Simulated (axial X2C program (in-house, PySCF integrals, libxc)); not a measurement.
# OCmO(+3): Ω levels from open-shell CI on f(δφ)3 f(π)0

Aim: the spin–orbit levels of OCmO(+3) that arise from the configuration f(δφ)3 f(π)0 of Cm.

Program: an in-house X2C program for linear molecules on PySCF integrals. Level of theory: two-component X2C, average-of-configuration Hartree–Fock and CI in the open shells. These are calculated values, not measurements.

All values are calculated.

### 1 Set-up

File task.json:

```json
{"zs": [8, 96, 8], "q": 3, "bas": ["dyall-v2z", "dyall-v2z", "dyall-v2z"], "r0": 1.72, "metal": 1, "shells": [[3, [2, 3], 3], [3, [1], 0]], "fix": 0, "emax": 3.5, "nroots": 6}
```

Keys: zs atomic numbers; q charge; bas basis sets; r0 starting distance in Å; metal index of the metal atom; shells open shells as [l, |m| values, electrons]; fix electron count of the first shell held; emax energy window in eV; nroots roots for each Ω.

Started as:

```bash
$ python soci.py task.json out
```

Two-component X2C with atomic mean-field Coulomb and Gaunt terms, basis O dyall-v2z, Cm dyall-v2z (cores contracted in-house). Orbitals come from Hartree–Fock averaged over the configuration Cm f(δφ)3 f(π)0; CI then distributes these electrons over the f(δφ), f(π) shells of Cm.

### 2 CI at O–Cm–O held linear, both bonds 1.575 Å

Output:

```text
average of configuration f(δφ)3 f(π)0
basis functions 235  fitting functions 1279
iter      average energy  largest gradient
   1     -31422.980735804   2.27e+01
   2     -31423.974414427   1.29e-01
   3     -31423.975106142   2.41e-02
   4     -31423.975213742   6.12e-03
   5     -31423.975235237   2.45e-03
   6     -31423.975241878   1.89e-03
   7     -31423.975246354   6.55e-04
   8     -31423.975248319   4.09e-04
   9     -31423.975248906   3.21e-04
  10     -31423.975249059   1.53e-04
  11     -31423.975249118   7.79e-05
  12     -31423.975249146   8.58e-05
  13     -31423.975249161   6.53e-05
  14     -31423.975249171   3.03e-05
  15     -31423.975249177   2.20e-05
  16     -31423.975249179   5.54e-06
converged
CI levels
2*Omega        energy/Eh    cm-1   g(par)  dipole/D  leading shell counts
    3    -31424.08771561        0   0.892   22.695  {'3 0': 0.993}
    5    -31424.07880598     1955   4.164   22.695  {'3 0': 0.998}
    7    -31424.05469352     7248   8.057   22.695  {'3 0': 0.998}
    3    -31424.05126647     8000   1.412   22.695  {'3 0': 0.985}
    1    -31424.04926452     8439   1.859   22.695  {'3 0': 0.979}
    5    -31424.04516085     9340   5.663   22.695  {'3 0': 0.985}
    9    -31424.03394024    11802  11.789   22.695  {'3 0': 0.997}
   13    -31424.03081313    12489  12.045   22.695  {'3 0': 0.985}
    7    -31424.02534344    13689   9.439   22.695  {'3 0': 0.987}
   15    -31424.02003383    14854  14.759   22.695  {'3 0': 0.997}
    5    -31424.00465969    18229   5.611   22.695  {'3 0': 0.992}
    3    -31424.00277785    18642   3.490   22.695  {'3 0': 0.966, '2 1': 0.034}
    5    -31423.99391639    20587   4.467   22.695  {'3 0': 0.993}
    7    -31423.98655335    22203   8.180   22.695  {'3 0': 0.982}
    3    -31423.98312269    22955   2.063   22.695  {'3 0': 0.976}
   17    -31423.97477279    24788  18.002   22.695  {'3 0': 1.0}
   15    -31423.97340039    25089  15.346   22.695  {'3 0': 0.984}
    9    -31423.96487685    26960  10.132   22.695  {'3 0': 0.968, '2 1': 0.031}
    7    -31423.95923698    28198   7.506   22.695  {'3 0': 0.984}
```

Dipoles in the output refer to the first atom as origin, so for this ion they depend on that choice.

It took 2.1 s on 1 thread of Arm Neoverse V2, shared host; peak memory 0.53 GiB.

Active spinors (ω > 0; filled shells left out):

```csv
shell,ω,ε (eV),character
f(δφ),3/2,-30.18,98% Cm f
f(δφ),5/2,-30.06,100% Cm f
f(δφ),5/2,-28.93,100% Cm f
f(δφ),7/2,-28.54,100% Cm f
f(π),1/2,-22.53,"61% Cm f, 34% O p, 5% Cm p"
f(π),3/2,-21.94,"61% Cm f, 34% O p, 4% Cm p"
```

The levels:

| Ω | energy (cm⁻¹) | g∥ | configuration |
| --- | --- | --- | --- |
| 3/2 | 0 | 0.89 | 99% f(δφ)3 |
| 5/2 | 1955 | 4.16 | 100% f(δφ)3 |
| 7/2 | 7248 | 8.06 | 100% f(δφ)3 |
| 3/2 | 8000 | 1.41 | 98% f(δφ)3 |
| 1/2 | 8439 | 1.86 | 98% f(δφ)3 |
| 5/2 | 9340 | 5.66 | 98% f(δφ)3 |
| 9/2 | 11802 | 11.79 | 100% f(δφ)3 |
| 13/2 | 12489 | 12.04 | 98% f(δφ)3 |
| 7/2 | 13689 | 9.44 | 99% f(δφ)3 |
| 15/2 | 14854 | 14.76 | 100% f(δφ)3 |
| 5/2 | 18229 | 5.61 | 99% f(δφ)3 |
| 3/2 | 18642 | 3.49 | 97% f(δφ)3 |
| 5/2 | 20587 | 4.47 | 99% f(δφ)3 |
| 7/2 | 22203 | 8.18 | 98% f(δφ)3 |
| 3/2 | 22955 | 2.06 | 98% f(δφ)3 |
| 17/2 | 24788 | 18.00 | 100% f(δφ)3 |
| 15/2 | 25089 | 15.35 | 98% f(δφ)3 |
| 9/2 | 26960 | 10.13 | 97% f(δφ)3 |
| 7/2 | 28198 | 7.51 | 98% f(δφ)3 |

g∥ is the magnitude of 2⟨Lz + ge Sz⟩ for the +Ω component.

### 3 What came out

| quantity | value |
| --- | --- |
| lowest level of the model | Ω = 3/2, g∥ = 0.89, 99% f(δφ)3 |
| next level | Ω = 5/2, 1955 cm⁻¹ higher |

In the lowest level ⟨Sz⟩ = -1.05 and ⟨Lz⟩ = 2.55; its leading determinant has weight 0.72 among 23. There is no dynamic correlation: spin–orbit spacings and, for f shells, spacings inside one term are the most reliable numbers, splittings between terms come out too wide, and energies between configurations are not reliable, so the lowest level need not be the ground state of the molecule. States that fill the shells left empty in the average are placed too high. Along the bond the averaged SCF switches between close solutions, so this one may not be the lowest. The molecule was held linear; bending was not examined.
